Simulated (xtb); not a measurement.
# triplet InI3 at 3 levels

Aim: a comparison of 3 runs (GFN0-xTB, GFN1-xTB, GFN2-xTB) of triplet InI3. 

The results are computed with xtb 6.7.1.

5 further runs of the same task are left out: 5 set aside as unsound or not needed.

### 1 The structure to begin with

InI3: 4 atoms, total charge 0, spin state triplet. SMILES of the parent species: `[I][In]([I])[I]`. The shape comes from GFN2-xTB, which is rough for such elements, and wasn't checked as a minimum. That shape belongs to the parent species and isn't relaxed for this state.

Bond lengths: In1–I2 2.700 Å, In1–I3 2.701 Å, In1–I4 2.702 Å. Angles: I2–In1–I3 120.1°, I2–In1–I4 119.9°, I3–In1–I4 120.0°.

### 2 Energy and gradient at GFN0-xTB (run 1)

The input, .CHRG:

```
0
```

The input, .UHF:

```
2
```

The input, input.xyz:

```xyz
4
start
In     0.00016000     0.00090000     0.00052000
I      2.70024000    -0.02864000     0.01285000
I     -1.32676000     2.35309000    -0.01760000
I     -1.37364000    -2.32535000     0.00423000
```

Started as:

```sh
$ xtb input.xyz --grad --gfn 0 -P 1 > input.out
```

Output:

```text
* xtb version 6.7.1
[...]
          :  # basis functions                  40          :
[...]
          :  # electrons                        24          :
[...]
 Zeroth order Hamiltonian       ...        0 min,  0.000 sec (  9.900%)
[...]
         ::                     SUMMARY                     ::
         :::::::::::::::::::::::::::::::::::::::::::::::::::::
         :: total energy             -11.800115552908 Eh    ::
         :: gradient norm              0.105076169081 Eh/a0 ::
         :: HOMO-LUMO gap              3.584112257359 eV    ::
         ::.................................................::
         :: H0 energy                -11.763449735011 Eh    ::
         :: repulsion energy           0.024120069186 Eh    ::
         :: electrostat energy        -0.059421279162 Eh    ::
         :: -> Gsolv                   0.000000000000 Eh    ::
         ::    -> Gsasa                0.000000000000 Eh    ::
         ::    -> Gshift               0.000000000000 Eh    ::
         :: dispersion energy         -0.001364607921 Eh    ::
         :: short-range corr.          0.000000000000 Eh    ::
         :: add. restraining           0.000000000000 Eh    ::
         :: total charge              -0.000000000000 e     ::
         :::::::::::::::::::::::::::::::::::::::::::::::::::::
[...]
        13        1.0000           -0.3006439              -8.1809 (HOMO)
        14                         -0.1689302              -4.5968 (LUMO)
[...]
     #   Z          covCN         q      C6AA      α(0)
     1  49 In       2.546     0.408   278.040    31.565
     2  53 I        0.849    -0.136   380.330    33.687
     3  53 I        0.849    -0.136   380.330    33.687
     4  53 I        0.849    -0.136   380.327    33.687
[...]
     #   Z sym  total        # sym  WBO       # sym  WBO       # sym  WBO
 ---------------------------------------------------------------------------
     1  49 In   2.655 --     2 I    0.886     3 I    0.885     4 I    0.884
     2  53 I    1.269 --     1 In   0.886     4 I    0.192     3 I    0.191
     3  53 I    1.268 --     1 In   0.885     4 I    0.191     2 I    0.191
     4  53 I    1.268 --     1 In   0.884     2 I    0.192     3 I    0.191
 ---------------------------------------------------------------------------
[...]
          | TOTAL ENERGY              -11.800115552908 Eh   |
          | GRADIENT NORM               0.105076169081 Eh/α |
          | HOMO-LUMO GAP               3.584112257359 eV   |
           -------------------------------------------------
[...]
```

Standard error:

```text
normal termination of xtb
```

Wall time 0.025 s (1 thread of Intel Xeon Platinum 8488C (Sapphire Rapids), shared host).

### 3 Energy and forces at GFN1-xTB (run 2)

The input, struc.xyz:

```xyz
4

In     0.00016     0.00090     0.00052
I      2.70024    -0.02864     0.01285
I     -1.32676     2.35309    -0.01760
I     -1.37364    -2.32535     0.00423
```

Started as:

```sh
$ xtb -u 2 --grad --gfn 1 -- struc.xyz > xtb.out 2> xtb.err
```

Output:

```text
* xtb version 6.7.1
[...]
          :  # basis functions                  40          :
[...]
          :  # electrons                        24          :
[...]
          :  Hamiltonian                  GFN1-xTB          :
[...]
          :  net charge                          0          :
          :  unpaired electrons                  2          :
[...]
   *** convergence criteria satisfied after 15 iterations ***
[...]
         ::                     SUMMARY                     ::
         :::::::::::::::::::::::::::::::::::::::::::::::::::::
         :: total energy             -13.405380311324 Eh    ::
         :: gradient norm              0.101013912049 Eh/a0 ::
         :: HOMO-LUMO gap              4.232980260515 eV    ::
         ::.................................................::
         :: SCC energy               -13.441202588867 Eh    ::
         :: -> electrostatic           0.000175673871 Eh    ::
         :: repulsion energy           0.038324644317 Eh    ::
         :: dispersion energy         -0.002502366774 Eh    ::
         :: halogen bond corr.         0.000000000000 Eh    ::
         :: add. restraining           0.000000000000 Eh    ::
         :: total charge               0.000000000019 e     ::
         :::::::::::::::::::::::::::::::::::::::::::::::::::::
[...]
        13        1.0000           -0.2919891              -7.9454 (HOMO)
        14                         -0.1364300              -3.7124 (LUMO)
[...]
     #   Z sym  total        # sym  WBO       # sym  WBO       # sym  WBO
 ---------------------------------------------------------------------------
     1  49 In   2.662 --     2 I    0.888     3 I    0.887     4 I    0.887
     2  53 I    1.334 --     1 In   0.888     4 I    0.223     3 I    0.223
     3  53 I    1.333 --     1 In   0.887     4 I    0.223     2 I    0.223
     4  53 I    1.333 --     1 In   0.887     2 I    0.223     3 I    0.223
 ---------------------------------------------------------------------------
[...]
          | TOTAL ENERGY              -13.405380311324 Eh   |
          | GRADIENT NORM               0.101013912049 Eh/α |
          | HOMO-LUMO GAP               4.232980260515 eV   |
           -------------------------------------------------
[...]
```

Standard error:

```text
normal termination of xtb
```

It took 0.029 s on 1 thread of Intel Xeon Platinum 8488C (Sapphire Rapids), shared host.

### 4 Energy and forces at GFN2-xTB (run 3)

The input, coord:

```
$coord
      0.000302356180      0.001700753512      0.000982657585  in
      5.102714070759     -0.054121756209      0.024282980701  i
     -2.507213033108      4.446695646596     -0.033259179793  i
     -2.595803393831     -4.394274643899      0.007993541507  i
$end
```

Started as:

```sh
$ xtb coord --uhf 2 --grad --json | tee run.log
```

Output, cut to the lines that bear on the results:

```text
* xtb version 6.7.1
[...]
          :  # basis functions                  40          :
[...]
          :  # electrons                        24          :
[...]
          :  Hamiltonian                  GFN2-xTB          :
[...]
          :  net charge                          0          :
          :  unpaired electrons                  2          :
[...]
   *** convergence criteria satisfied after 31 iterations ***
[...]
         ::                     SUMMARY                     ::
         :::::::::::::::::::::::::::::::::::::::::::::::::::::
         :: total energy             -12.742218945726 Eh    ::
         :: gradient norm              0.079935412140 Eh/a0 ::
         :: HOMO-LUMO gap              4.210629757685 eV    ::
         ::.................................................::
         :: SCC energy               -12.760551835861 Eh    ::
         :: -> isotropic ES            0.003230295379 Eh    ::
         :: -> anisotropic ES          0.004754417925 Eh    ::
         :: -> anisotropic XC         -0.013312510621 Eh    ::
         :: -> dispersion             -0.005369973797 Eh    ::
         :: repulsion energy           0.018332890134 Eh    ::
         :: add. restraining           0.000000000000 Eh    ::
         :: total charge              -0.000000000000 e     ::
         :::::::::::::::::::::::::::::::::::::::::::::::::::::
[...]
        13        1.0000           -0.3423893              -9.3169 (HOMO)
        14                         -0.1876515              -5.1063 (LUMO)
[...]
molecular dipole:
                 x           y           z       tot (Debye)
 q only:        0.000       0.000       0.000
   full:       -0.001       0.000       0.001       0.003
molecular quadrupole (traceless):
[...]
          | TOTAL ENERGY              -12.742218945726 Eh   |
          | GRADIENT NORM               0.079935412140 Eh/α |
          | HOMO-LUMO GAP               4.210629757685 eV   |
           -------------------------------------------------
[...]
```

Standard error:

```text
normal termination of xtb
```

It took 0.033 s on 1 thread of Intel Xeon Platinum 8488C (Sapphire Rapids), shared host.

### 5 Overview of the runs

| run | level | energy (Eh) | dipole moment (D) | HOMO energy (eV) | LUMO energy (eV) | wall time |
| --- | --- | --- | --- | --- | --- | --- |
| 1 | GFN0-xTB | -11.800116 | 0.01 | -8.18 | -4.60 | 0.025 s |
| 2 | GFN1-xTB | -13.405380 | 0.00 | -7.95 | -3.71 | 0.029 s |
| 3 | GFN2-xTB | -12.742219 | 0.00 | -9.32 | -5.11 | 0.033 s |

### 6 Outcome

| quantity | value |
| --- | --- |
| run 3: total energy | -12.74222 Eh |
| run 3: dipole moment | 0.00 D |
| run 3: HOMO energy (partly filled) | -9.32 eV |
| run 3: LUMO energy | -5.11 eV |
| run 3: dispersion energy | -14.10 kJ/mol |
| run 3: largest force on an atom | 2.379 eV/Å |
| run 3: mean polarisability (D4 model) | 132.1 bohr³ |

Force-field and semi-empirical energies have zeros of their own, so their totals don't compare. All runs together took 0.087 s, the longest 0.033 s.
